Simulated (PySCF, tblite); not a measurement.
**C₆H₁₈BNSi: geometry, infrared bands and NMR shifts**

Wanted: the infrared bands and NMR shifts of C₆H₁₈BNSi (`[BH3-][NH2+]C1([SiH2]CCC)CC1`), by calculation.

Programs: tblite 0.8.0 and PySCF 2.14.0, with density-fitted response routines of our own. Each step states its level of theory. These are calculated values for one molecule in the gas phase, unless marked as measured. Atoms count from 0, in the outputs and in this text.

### Step 1. The molecule as given

27 atoms, charge 0, multiplicity 1; geometry from: force field or distance geometry start.

Bonds of the start (Å): B0–N1 1.53, N1–C2 1.48, C2–Si3 1.89, Si3–C4 1.87, C4–C5 1.52, C5–C6 1.53, C2–C7 1.52, C7–C8 1.52, C8–C2 1.52, B0–H9 1.20, B0–H10 1.20, B0–H11 1.18, N1–H12 1.06, N1–H13 1.05, Si3–H14 1.46, Si3–H15 1.48, C4–H16 1.11, C4–H17 1.11, C5–H18 1.11, C5–H19 1.11, C6–H20 1.10, C6–H21 1.11, C6–H22 1.12, C7–H23 1.12, C7–H24 1.11, C8–H25 1.10, C8–H26 1.11.

### Step 2. Optimising the geometry with GFN2-xTB

Job settings and geometry (Å):

```
{"job": {"kind": "relax", "xc": "GFN2-xTB", "basis": "xTB"}, "charge": 0, "multiplicity": 1}
B     -2.225000     1.811200    -0.705600
N     -1.508200     1.016700     0.383900
C     -1.243500    -0.384400    -0.020800
Si    -0.005300    -0.718200    -1.411200
C      1.617900     0.136100    -1.033100
C      2.215300    -0.354100     0.275100
C      3.555200     0.333200     0.556200
C     -2.404300    -1.348900     0.167100
C     -1.223800    -1.387700     1.126500
H     -2.569100     2.873300    -0.267400
H     -3.211100     1.228800    -1.071200
H     -1.512600     1.994800    -1.631900
H     -2.090700     1.059200     1.272300
H     -0.583800     1.473800     0.593700
H     -0.543900    -0.221400    -2.676200
H      0.224300    -2.172300    -1.504100
H      2.318700    -0.068100    -1.875100
H      1.432600     1.226500    -0.992000
H      2.381400    -1.449500     0.237200
H      1.528600    -0.131800     1.121500
H      4.278400     0.112700    -0.245100
H      3.966100    -0.040100     1.522500
H      3.422000     1.437600     0.648200
H     -2.441500    -2.215200    -0.547100
H     -3.334700    -0.918700     0.604500
H     -0.591300    -2.278900     0.997000
H     -1.471600    -0.988300     2.135900
```

Launch:

```
$ OMP_NUM_THREADS=1 python probes_run.py task.json out
```

One launch serves the whole session: the jobs run in the order shown.

Log:

```text
step      E/eV     max force
  0    -758.28612    2.306
  1    -758.57236    1.012
  2    -758.69714    0.655
  3    -758.73230    0.487
  4    -758.76040    0.383
  5    -758.77706    0.258
  6    -758.78864    0.169
  7    -758.79438    0.165
  8    -758.79807    0.120
  9    -758.80064    0.109
 10    -758.80236    0.090
 11    -758.80350    0.060
 12    -758.80451    0.080
 13    -758.80543    0.075
 14    -758.80614    0.057
 15    -758.80661    0.047
 16    -758.80697    0.041
 17    -758.80725    0.035
 18    -758.80747    0.035
 19    -758.80766    0.040
 20    -758.80789    0.035
 21    -758.80822    0.047
 22    -758.80865    0.052
 23    -758.80908    0.044
 24    -758.80948    0.046
 25    -758.80988    0.058
 26    -758.81035    0.073
 27    -758.81083    0.059
 28    -758.81123    0.039
 29    -758.81151    0.035
 30    -758.81175    0.047
 31    -758.81201    0.057
 32    -758.81232    0.047
 33    -758.81267    0.041
 34    -758.81302    0.047
 35    -758.81337    0.047
 36    -758.81375    0.054
 37    -758.81416    0.048
 38    -758.81456    0.041
 39    -758.81493    0.042
 40    -758.81530    0.045
 41    -758.81568    0.047
 42    -758.81613    0.047
 43    -758.81664    0.049
 44    -758.81717    0.047
 45    -758.81762    0.041
 46    -758.81795    0.038
 47    -758.81820    0.038
 48    -758.81845    0.041
 49    -758.81869    0.036
 50    -758.81893    0.031
 51    -758.81919    0.035
 52    -758.81949    0.043
 53    -758.81982    0.048
 54    -758.82012    0.035
 55    -758.82037    0.034
 56    -758.82058    0.029
 57    -758.82080    0.041
 58    -758.82103    0.041
 59    -758.82124    0.028
 60    -758.82141    0.027
 61    -758.82161    0.034
 62    -758.82190    0.046
 63    -758.82225    0.053
 64    -758.82255    0.040
 65    -758.82275    0.025
 66    -758.82292    0.029
 67    -758.82312    0.038
 68    -758.82337    0.043
 69    -758.82364    0.037
 70    -758.82392    0.034
 71    -758.82423    0.035
 72    -758.82454    0.044
 73    -758.82480    0.040
 74    -758.82500    0.027
 75    -758.82518    0.031
 76    -758.82544    0.043
 77    -758.82577    0.055
 78    -758.82612    0.049
 79    -758.82641    0.030
 80    -758.82660    0.026
 81    -758.82676    0.025
 82    -758.82693    0.025
 83    -758.82714    0.034
 84    -758.82739    0.042
 85    -758.82764    0.034
 86    -758.82788    0.030
 87    -758.82811    0.033
 88    -758.82840    0.042
 89    -758.82873    0.053
 90    -758.82903    0.037
 91    -758.82923    0.025
 92    -758.82939    0.026
 93    -758.82955    0.042
 94    -758.82972    0.045
 95    -758.82985    0.030
 96    -758.82993    0.016
 97    -758.82998    0.014
 98    -758.83003    0.016
 99    -758.83008    0.016
100    -758.83012    0.011
101    -758.83015    0.013
102    -758.83017    0.013
103    -758.83022    0.013
104    -758.83027    0.014
105    -758.83032    0.015
106    -758.83036    0.018
107    -758.83041    0.018
108    -758.83046    0.016
109    -758.83053    0.014
110    -758.83058    0.015
111    -758.83062    0.013
112    -758.83065    0.011
113    -758.83069    0.012
114    -758.83073    0.016
115    -758.83077    0.018
116    -758.83083    0.017
117    -758.83090    0.016
118    -758.83098    0.020
119    -758.83106    0.018
120    -758.83111    0.017
121    -758.83117    0.015
122    -758.83123    0.016
123    -758.83130    0.017
124    -758.83136    0.014
125    -758.83141    0.011
126    -758.83145    0.012
127    -758.83149    0.018
128    -758.83153    0.014
129    -758.83155    0.010
130    -758.83156    0.008
```

Relaxation path: (not every step is listed)

| step | energy from step 0 (eV) | largest force (eV/Å) |
| --- | --- | --- |
| 0 | 0.0000 | 2.3060 |
| 1 | -0.2862 | 1.0119 |
| 2 | -0.4110 | 0.6554 |
| 3 | -0.4462 | 0.4868 |
| 4 | -0.4743 | 0.3829 |
| 5 | -0.4909 | 0.2585 |
| 6 | -0.5025 | 0.1688 |
| 7 | -0.5083 | 0.1650 |
| 8 | -0.5120 | 0.1196 |
| 19 | -0.5215 | 0.0400 |
| 30 | -0.5256 | 0.0467 |
| 41 | -0.5296 | 0.0470 |
| 52 | -0.5334 | 0.0430 |
| 63 | -0.5361 | 0.0533 |
| 74 | -0.5389 | 0.0270 |
| 85 | -0.5415 | 0.0341 |
| 96 | -0.5438 | 0.0162 |
| 107 | -0.5443 | 0.0176 |
| 118 | -0.5449 | 0.0201 |
| 125 | -0.5453 | 0.0112 |
| 126 | -0.5453 | 0.0122 |
| 127 | -0.5454 | 0.0176 |
| 128 | -0.5454 | 0.0140 |
| 129 | -0.5454 | 0.0098 |
| 130 | -0.5454 | 0.0081 |

Distances of close pairs at the start and the end, largest changes first:

| bond | before (Å) | after (Å) | change (Å) |
| --- | --- | --- | --- |
| B0–N1 | 1.527 | 1.641 | +0.113 |
| N1–H12 | 1.063 | 1.017 | -0.046 |
| C7–H23 | 1.123 | 1.078 | -0.045 |
| N1–H13 | 1.052 | 1.016 | -0.036 |
| C7–H24 | 1.114 | 1.080 | -0.034 |
| C8–H26 | 1.113 | 1.082 | -0.031 |
| Si3–C4 | 1.873 | 1.903 | +0.030 |
| N1–C2 | 1.482 | 1.453 | -0.029 |

The end geometry stands in the next job.

### Step 3. Vibrational analysis with GFN2-xTB

Job settings and geometry (Å):

```
{"job": {"kind": "ir", "xc": "GFN2-xTB", "basis": "xTB"}, "charge": 0, "multiplicity": 1}
B     -1.931177     1.900094    -0.685789
N     -1.387410     0.854232     0.455154
C     -1.271647    -0.532127     0.034816
Si    -0.059303    -0.855621    -1.394830
C      1.536122     0.122739    -1.048346
C      2.234870    -0.258046     0.257314
C      3.476621     0.592703     0.501249
C     -2.530767    -1.339107     0.117376
C     -1.440279    -1.568626     1.116152
H     -1.929370     2.969855    -0.153304
H     -3.022757     1.536657    -0.992684
H     -1.154153     1.837389    -1.593163
H     -2.032687     0.937005     1.237355
H     -0.480731     1.205912     0.750548
H     -0.644015    -0.554362    -2.695745
H      0.234760    -2.299442    -1.326667
H      2.231206    -0.038656    -1.873113
H      1.320559     1.192434    -1.043074
H      2.520869    -1.311193     0.219182
H      1.550249    -0.140007     1.102056
H      4.191500     0.462065    -0.308178
H      3.960858     0.312372     1.434371
H      3.213246     1.647462     0.554208
H     -2.705980    -2.090071    -0.636481
H     -3.432183    -0.842266     0.445302
H     -0.867531    -2.481289     1.054382
H     -1.600766    -1.233680     2.132726
```

Log:

```text
mode    cm-1     km/mol
  1      39.9      1.52
  2      53.8      1.19
  3      73.6      0.48
  4     113.2     27.46
  5     134.4      1.38
  6     177.5      4.93
  7     193.5     17.23
  8     210.0     21.44
  9     233.9      0.28
 10     256.3      4.69
 11     267.6      3.81
 12     336.1      3.38
 13     362.5      4.92
 14     405.0      3.51
 15     500.4     79.80
 16     541.9      3.31
 17     569.5     29.68
 18     641.4      6.82
 19     676.8     94.05
 20     695.9     31.97
 21     744.8     61.09
 22     777.7    154.10
 23     796.0    120.13
 24     800.0    122.24
 25     842.1     26.88
 26     875.1     49.51
 27     917.1     12.81
 28     928.1      7.83
 29     950.9     41.73
 30     953.9     13.61
 31     982.5     55.80
 32    1011.6     32.43
 33    1016.8      2.14
 34    1064.8      0.59
 35    1072.1      0.55
 36    1077.8      4.15
 37    1112.0     25.08
 38    1130.6     28.27
 39    1145.0      3.86
 40    1154.7     20.81
 41    1165.3    283.29
 42    1226.2      5.11
 43    1242.4      9.73
 44    1250.4     16.41
 45    1252.0     32.75
 46    1257.5     27.84
 47    1282.0      0.05
 48    1350.0     10.04
 49    1360.5      4.49
 50    1417.1      1.38
 51    1446.2      1.68
 52    1487.3      3.84
 53    1488.3      2.26
 54    1501.3      3.13
 55    1502.9      1.79
 56    1507.9      1.25
 57    1510.4     42.70
 58    2176.0    349.45
 59    2320.1    238.96
 60    2401.5    364.56
 61    2425.6    248.49
 62    2468.0    167.26
 63    2946.2     42.49
 64    2974.5     28.38
 65    2981.7     50.61
 66    2993.3     26.12
 67    3025.8     54.83
 68    3029.0     48.02
 69    3036.9     33.99
 70    3058.1     33.67
 71    3084.0     14.65
 72    3095.7     24.95
 73    3110.9     32.89
 74    3348.3      2.56
 75    3364.9      1.56
```

Which atoms move in the most intense modes:

| cm⁻¹ | km/mol | atoms |
| --- | --- | --- |
| 778 | 154.1 | C4 33 %, Si3 28 % |
| 800 | 122.2 | H15 24 %, H14 23 %, H25 11 %, H23 11 % |
| 1165 | 283.3 | H13 33 %, H10 16 %, H11 15 %, H12 10 % |
| 2176 | 349.4 | H15 96 % |
| 2320 | 239.0 | H14 96 % |
| 2402 | 364.6 | H11 75 %, H9 14 % |
| 2426 | 248.5 | H9 73 %, H11 13 % |
| 2468 | 167.3 | H10 85 % |

### Step 4. Nuclear shieldings: PBE0/pcSseg-1

Same as in step 3 but for these lines:

```diff
@@ -1,2 +1,2 @@
-{"job": {"kind": "ir", "xc": "GFN2-xTB", "basis": "xTB"}, "charge": 0, "multiplicity": 1}
+{"job": {"kind": "nmr", "xc": "PBE0", "basis": "pcSseg-1"}, "charge": 0, "multiplicity": 1}
 B     -1.931177     1.900094    -0.685789
```

With the program's defaults for keys left out, this is: GIAO PBE0/pcSseg-1 NMR shielding, non-relativistic, gas phase.

Log:

```text
coarse grid: 21448 points
cycle   1  E = -607.8290832619  dE =  8.309e-01  |g| = 5.421e-01  |ddm| = 4.400e+00
cycle   2  E = -607.8366336295  dE = -7.550e-03  |g| = 5.461e-01  |ddm| = 1.141e+00
cycle   3  E = -607.9176310353  dE = -8.100e-02  |g| = 6.445e-02  |ddm| = 5.354e-01
cycle   4  E = -607.9185575302  dE = -9.265e-04  |g| = 2.424e-02  |ddm| = 9.147e-02
cycle   5  E = -607.9187101562  dE = -1.526e-04  |g| = 5.821e-03  |ddm| = 2.906e-02
cycle   6  E = -607.9187173737  dE = -7.218e-06  |g| = 2.380e-03  |ddm| = 8.828e-03
final grid: 198072 points
cycle   7  E = -607.9693822339  dE = -7.845e-05  |g| = 1.247e-02  |ddm| = 4.501e-02
cycle   8  E = -607.9693621936  dE =  2.004e-05  |g| = 1.549e-02  |ddm| = 2.535e-02
cycle   9  E = -607.9694218585  dE = -5.966e-05  |g| = 1.151e-03  |ddm| = 1.464e-02
cycle  10  E = -607.9694221461  dE = -2.877e-07  |g| = 3.480e-04  |ddm| = 1.417e-03
cycle  11  E = -607.9694221724  dE = -2.630e-08  |g| = 8.342e-05  |ddm| = 3.437e-04
cycle  12  E = -607.9694221741  dE = -1.686e-09  |g| = 2.068e-05  |ddm| = 1.046e-04
cycle  13  E = -607.9694221742  dE = -1.110e-10  |g| = 4.160e-06  |ddm| = 2.441e-05
converged SCF energy = -607.9694221742

GIAO shielding tensors (ppm)
atom      isotropic    diamagn.    paramagn.     s11        s22        s33       span
  0 B      125.356     189.608     -64.252    110.253    112.654    153.161     42.908
  1 N      195.214     321.120    -125.906    158.927    201.360    225.356     66.429
  2 C      163.011     250.327     -87.316    125.283    140.633    223.117     97.834
  3 Si     376.508     882.127    -505.619    346.457    356.236    426.831     80.374
  4 C      172.131     256.553     -84.422    158.341    167.112    190.941     32.600
  5 C      162.468     249.816     -87.348    154.748    161.634    171.023     16.275
  6 C      165.665     245.014     -79.349    150.814    158.255    187.925     37.110
  7 C      176.369     257.558     -81.189    140.333    179.294    209.480     69.147
  8 C      170.098     251.278     -81.180    128.500    176.472    205.322     76.823
  9 H       29.857      30.626      -0.769     26.860     27.279     35.431      8.572
 10 H       29.784      31.193      -1.409     26.144     28.050     35.159      9.015
 11 H       29.730      31.280      -1.550     26.011     28.419     34.759      8.748
 12 H       30.050      34.195      -4.146     22.888     28.286     38.975     16.087
 13 H       28.200      37.396      -9.197     21.315     26.777     36.507     15.192
 14 H       26.794      30.225      -3.431     22.989     25.075     32.319      9.330
 15 H       28.202      31.719      -3.517     24.499     26.965     33.141      8.642
 16 H       30.913      32.624      -1.711     25.735     29.568     37.435     11.699
 17 H       30.509      35.258      -4.748     26.113     30.530     34.884      8.771
 18 H       30.198      32.773      -2.575     24.845     30.343     35.407     10.562
 19 H       30.486      36.147      -5.660     23.986     31.917     35.556     11.570
 20 H       30.615      27.965       2.651     26.510     28.441     36.894     10.384
 21 H       30.292      27.794       2.498     25.343     27.480     38.054     12.711
 22 H       30.660      29.708       0.952     26.398     29.445     36.139      9.741
 23 H       31.060      32.116      -1.057     24.698     27.806     40.675     15.976
 24 H       30.941      32.796      -1.855     25.759     27.639     39.424     13.665
 25 H       31.072      32.209      -1.138     25.299     27.842     40.074     14.776
 26 H       31.433      32.555      -1.122     26.451     28.344     39.503     13.051
```

Wall time 2.1 min (1 thread of Arm Neoverse N1, shared host); peak memory 1.1 GiB.

Shifts follow as δ = σ(reference) − σ, with reference shieldings (ppm) from runs at the same level and on the same kind of geometry: ¹H TMS 31.72, ¹³C TMS 186.9, ²⁹Si TMS 349.2, ¹⁵N NH3 267.7, ¹¹B BF3·OEt2 100.1. The references are single molecules in the gas phase, so shifts against H2O, NH3, PH3, H3PO4 or CFCl3 are not on the usual liquid scales and can be off by tens of ppm. Atoms listed in one row are averaged.

| atoms | environment | σ (ppm) | δ (ppm) | δ scaled to CDCl3 |
| --- | --- | --- | --- | --- |
| C5 | sp3 CH2 | 162.5 | 24.5 | 22.0 |
| C2 | three-membered-ring carbon | 163.0 | 23.9 | 21.4 |
| C6 | methyl carbon | 165.7 | 21.3 | 18.8 |
| C4 | sp3 CH2 bonded to Si | 172.1 | 14.8 | 12.5 |
| C7, C8 | three-membered-ring carbon | 173.2 | 13.7 | 11.4 |
| H14, H15 | hydrogen on a silicon bonded to 2 C | 27.50 | 4.22 | – |
| H12, H13 | hydrogen on a donor nitrogen of a Lewis adduct | 29.12 | 2.59 | – |
| H9, H10, H11 | hydrogen on a boron bonded to N | 29.79 | 1.93 | – |
| H18, H19 | hydrogen on an sp3 CH2 | 30.34 | 1.37 | 1.40 |
| H20, H21, H22 | hydrogen on a methyl carbon | 30.52 | 1.19 | 1.23 |
| H16, H17 | hydrogen on an sp3 CH2 bonded to Si | 30.71 | 1.01 | 1.05 |
| H23, H25 | hydrogen on a three-membered-ring carbon | 31.07 | 0.65 | 0.72 |
| H24, H26 | hydrogen on a three-membered-ring carbon | 31.19 | 0.53 | 0.61 |
| B0 | boron bonded to N, 3 H | 125.4 | -25.3 | – |
| N1 | donor nitrogen of a Lewis adduct | 195.2 | 72.5 | – |
| Si3 | silicon bonded to 2 C, 2 H | 376.5 | -27.4 | – |

The scaled column applies a straight-line fit of computed shieldings to shifts measured in CDCl3 (root-mean-square error 0.16 ppm for H, 1.9 ppm for C).

The run also stored atomic charges by several schemes (e):

| atoms | Mulliken | IAO | Hirshfeld | ESP fit |
| --- | --- | --- | --- | --- |
| B0 | -0.11 | -0.40 | -0.10 | -0.03 |
| N1 | -0.34 | -0.26 | -0.04 | -0.76 |
| C2 | -0.44 | -0.16 | -0.02 | 0.15 |
| Si3 | 0.72 | 0.76 | 0.35 | 0.35 |
| C4 | -0.57 | -0.54 | -0.16 | -0.40 |
| C5 | -0.31 | -0.24 | -0.07 | 0.39 |
| C6 | -0.25 | -0.41 | -0.12 | -0.42 |
| C7, C8 | -0.15 | -0.29 | -0.09 | -0.31 |

Mayer bond orders: B0–N1 0.62, N1–C2 0.93, C2–Si3 0.76, Si3–C4 0.91, C4–C5 1.02, C5–C6 1.07, C2–C7 0.96, C7–C8 0.95, C8–C2 0.95.

Ring of atoms C2, C7, C8: NICS(0) -43.3, NICS(1) -8.9, NICS(1)zz -21.8 ppm (means of both faces).

In rings of three or four atoms NICS is ruled by the nearby σ bonds, so it says little on aromaticity.

### Step 5. Results

| quantity | value |
| --- | --- |
| strongest single infrared mode (GFN2-xTB) | 2402 cm⁻¹, 365 km/mol |
| zero-point energy (GFN2-xTB) | 144.3 kcal/mol |
| ¹³C shifts against TMS (PBE0/pcSseg-1, means over atoms taken as alike) | 24.5, 23.9, 21.3, 14.8, 13.7 ppm |
| ¹H shifts against TMS (PBE0/pcSseg-1, means over atoms taken as alike) | 4.22, 2.59, 1.93, 1.37, 1.19, 1.01, 0.65, 0.53 ppm |
| ¹¹B shifts against BF3·OEt2 (PBE0/pcSseg-1) | -25.3 ppm |
| ¹⁵N shifts against NH3 (PBE0/pcSseg-1) | 72.5 ppm |
| ²⁹Si shifts against TMS (PBE0/pcSseg-1) | -27.4 ppm |

In words: Relaxing lowered the energy by 0.545 eV in 130 steps; the close pair that moved most is B0–N1, from 1.527 to 1.641 Å. No mode is imaginary among the 75: a minimum at this level. The strongest single mode, at 2402 cm⁻¹, moves mainly H11. GFN2-xTB is a fitted tight-binding method: band positions and strengths are rough. Its intensities can rank the bands wrongly. At PBE0/pcSseg-1: The widest tensor belongs to C2: span 98 ppm, with a paramagnetic part of -87 ppm.
